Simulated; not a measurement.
**Cl started on an O site and a Ti vacancy in rutile TiO2, 71 atoms, charge +1**

Aim: let the atoms about the defect relax, then find its formation energy and its levels in the gap by PBEsol, HSE06 and r²SCAN.

Method: density functional theory, PAW datasets, plane waves.

## Step 1: Starting point

71 atoms (23 Ti, 47 O, 1 Cl); a = 9.183 Å, b = 9.183 Å, c = 8.817 Å, α = 90.00°, β = 90.00°, γ = 90.00°. All atoms were shaken off their sites by about 0.02 Å along each axis; atoms next to an added one may be pushed further to make room. Defect site 1: (0.598, 0.402, 0.500). Defect site 2: (0.500, 0.500, 0.333).

Steps to follow: (2) PBEsol relaxation at the single k point (¼, ¼, ¼), on 1 × NVIDIA GB200 with 8 threads of Arm Neoverse-V2; (3) HSE06 single point at the single k point (¼, ¼, ¼), on 1 × NVIDIA GB200 with 8 threads of Arm Neoverse-V2; (4) r²SCAN single point at the single k point (¼, ¼, ¼), on 1 × NVIDIA GB200 with 8 threads of Arm Neoverse-V2.

## Step 2: Relaxing the atoms with PBEsol

The input, in.yaml:

```yaml
crystal:
  lattice:
    - [9.182828, 0.000000, 0.000000]
    - [0.000000, 9.182828, 0.000000]
    - [0.000000, 0.000000, 8.816612]
  atoms:
    - { symbol: Ti, position: [0.999643, 0.004357, 0.000103] }
    - { symbol: Ti, position: [0.999968, 0.002645, 0.331671] }
    - { symbol: Ti, position: [0.000044, 0.000518, 0.662625] }
    - { symbol: Ti, position: [0.999673, 0.495703, 0.998816] }
    - { symbol: Ti, position: [0.000837, 0.499495, 0.330794] }
    - { symbol: Ti, position: [0.997132, 0.497483, 0.665268] }
    - { symbol: Ti, position: [0.499352, 0.998467, 0.000439] }
    - { symbol: Ti, position: [0.495928, 0.997405, 0.332696] }
    - { symbol: Ti, position: [0.503460, 0.994785, 0.668489] }
    - { symbol: Ti, position: [0.500976, 0.497518, 0.002557] }
    - { symbol: Ti, position: [0.497900, 0.504693, 0.663077] }
    - { symbol: Ti, position: [0.248913, 0.247234, 0.168911] }
    - { symbol: Ti, position: [0.251979, 0.250284, 0.501514] }
    - { symbol: Ti, position: [0.247790, 0.249895, 0.834468] }
    - { symbol: Ti, position: [0.248348, 0.748429, 0.167133] }
    - { symbol: Ti, position: [0.248351, 0.748458, 0.498364] }
    - { symbol: Ti, position: [0.249092, 0.750408, 0.831618] }
    - { symbol: Ti, position: [0.750843, 0.252335, 0.166064] }
    - { symbol: Ti, position: [0.750738, 0.252891, 0.499148] }
    - { symbol: Ti, position: [0.748255, 0.251821, 0.835063] }
    - { symbol: Ti, position: [0.749662, 0.750404, 0.164564] }
    - { symbol: Ti, position: [0.753147, 0.749420, 0.497949] }
    - { symbol: Ti, position: [0.750958, 0.748785, 0.832710] }
    - { symbol: O, position: [0.153511, 0.153842, 0.998786] }
    - { symbol: O, position: [0.156545, 0.148827, 0.332672] }
    - { symbol: O, position: [0.152897, 0.150869, 0.666025] }
    - { symbol: O, position: [0.153209, 0.652469, 0.001202] }
    - { symbol: O, position: [0.153705, 0.650264, 0.336099] }
    - { symbol: O, position: [0.151208, 0.649478, 0.668536] }
    - { symbol: O, position: [0.648627, 0.151252, 0.000190] }
    - { symbol: O, position: [0.647059, 0.150893, 0.333705] }
    - { symbol: O, position: [0.651137, 0.153843, 0.663361] }
    - { symbol: O, position: [0.652826, 0.647498, 0.997237] }
    - { symbol: O, position: [0.652528, 0.651551, 0.330630] }
    - { symbol: O, position: [0.651793, 0.650954, 0.669059] }
    - { symbol: O, position: [0.349074, 0.347180, 0.998082] }
    - { symbol: O, position: [0.349002, 0.343489, 0.335886] }
    - { symbol: O, position: [0.347031, 0.348984, 0.666898] }
    - { symbol: O, position: [0.349447, 0.849184, 0.001414] }
    - { symbol: O, position: [0.348619, 0.848984, 0.333434] }
    - { symbol: O, position: [0.347491, 0.848558, 0.667809] }
    - { symbol: O, position: [0.849326, 0.345341, 0.002882] }
    - { symbol: O, position: [0.846566, 0.349974, 0.333688] }
    - { symbol: O, position: [0.842964, 0.346541, 0.666826] }
    - { symbol: O, position: [0.850073, 0.844970, 0.994905] }
    - { symbol: O, position: [0.849888, 0.846091, 0.336155] }
    - { symbol: O, position: [0.847587, 0.843577, 0.669733] }
    - { symbol: O, position: [0.099077, 0.399057, 0.162382] }
    - { symbol: O, position: [0.098823, 0.401746, 0.496472] }
    - { symbol: O, position: [0.098218, 0.402711, 0.835316] }
    - { symbol: O, position: [0.098628, 0.900471, 0.167253] }
    - { symbol: O, position: [0.098945, 0.902605, 0.496804] }
    - { symbol: O, position: [0.100357, 0.899409, 0.830695] }
    - { symbol: O, position: [0.597527, 0.403899, 0.169290] }
    - { symbol: O, position: [0.596782, 0.404505, 0.834592] }
    - { symbol: O, position: [0.597659, 0.903668, 0.161749] }
    - { symbol: O, position: [0.592529, 0.899317, 0.501653] }
    - { symbol: O, position: [0.598344, 0.904493, 0.832530] }
    - { symbol: O, position: [0.400547, 0.099676, 0.166791] }
    - { symbol: O, position: [0.405082, 0.098851, 0.503536] }
    - { symbol: O, position: [0.402592, 0.099211, 0.834047] }
    - { symbol: O, position: [0.401450, 0.601393, 0.165500] }
    - { symbol: O, position: [0.403593, 0.600555, 0.501410] }
    - { symbol: O, position: [0.405039, 0.598379, 0.832306] }
    - { symbol: O, position: [0.899113, 0.096245, 0.167691] }
    - { symbol: O, position: [0.907457, 0.101063, 0.495739] }
    - { symbol: O, position: [0.903427, 0.095565, 0.832281] }
    - { symbol: O, position: [0.905253, 0.597647, 0.165204] }
    - { symbol: O, position: [0.903505, 0.599685, 0.496673] }
    - { symbol: O, position: [0.904324, 0.598878, 0.835053] }
    - { symbol: Cl, position: [0.598307, 0.403550, 0.496466] }
  symmetry: { detect: false }
kpoints:
  mp_grid: { grid: [1, 1, 1], shift: [0.25, 0.25, 0.25] }
hamiltonian:
  xc: pbesol
total_charge: 1
scf:
  occupations: { method: fermi_dirac, width: 0.01 }
relax:
  f_tol: 0.03
  max_steps: 80
  escape_saddle: false
  adjacent_minimum: "off"
output:
  forces: true
  eigenvalues: true
  populations: true
  charged_corrections: { epsilon: 100 }
```

The run is started by

```sh
$ dft run in.yaml --threads 8 --pin off --max-ram 118750MiB --runs-dir r --events-out ev --progress --plain --backend cuda --devices 0, --max-vram 170GiB
```

The runs that follow: HSE06 on the final geometry; r²SCAN single point.

Before running it: what results should come out? Wanted: for each run, formation energy; host gap; top filled to lowest empty.

**Answer**, as computed:

```
             level         time  formation energy (eV)  host gap (eV)  top filled to lowest empty (eV)
PBEsol, relaxation   18 s (GPU)                  11.46           1.83                             2.29
             HSE06   17 s (GPU)                  11.63           3.39                             3.88
            r²SCAN  3.3 s (GPU)                  12.54           2.21                             2.68
```

```
     quantity                              value
   relaxation  24 recorded steps, 7.76 eV gained
largest shift                      1.63 Å (Cl71)
```

**In words.** Relaxation gains 7.76 eV, with shifts up to 1.63 Å (Cl71). A shift this large means that the defect left the place where it started, so the values belong to the end structure, not to the one named. The formation energy at E_F = VBM goes from 11.46 eV (PBEsol) to 12.54 eV (r²SCAN), as the host gap goes from 1.83 to 2.21 eV. The reservoirs are the elements' reference phases; where the defect changes the composition, the value depends on that choice. r²SCAN shows no level inside the gap that the count of atoms sharing it marks as tightly localised. Exact exchange costs time: HSE06 ran about 5 times as long as r²SCAN on the same kind of device. The host's edges were read at Γ, so band-like levels at this k point need not coincide with them. One k point and a cell of this size can leave errors of several tenths of an eV. The dielectric constant of 100 in the correction is an assumed value.
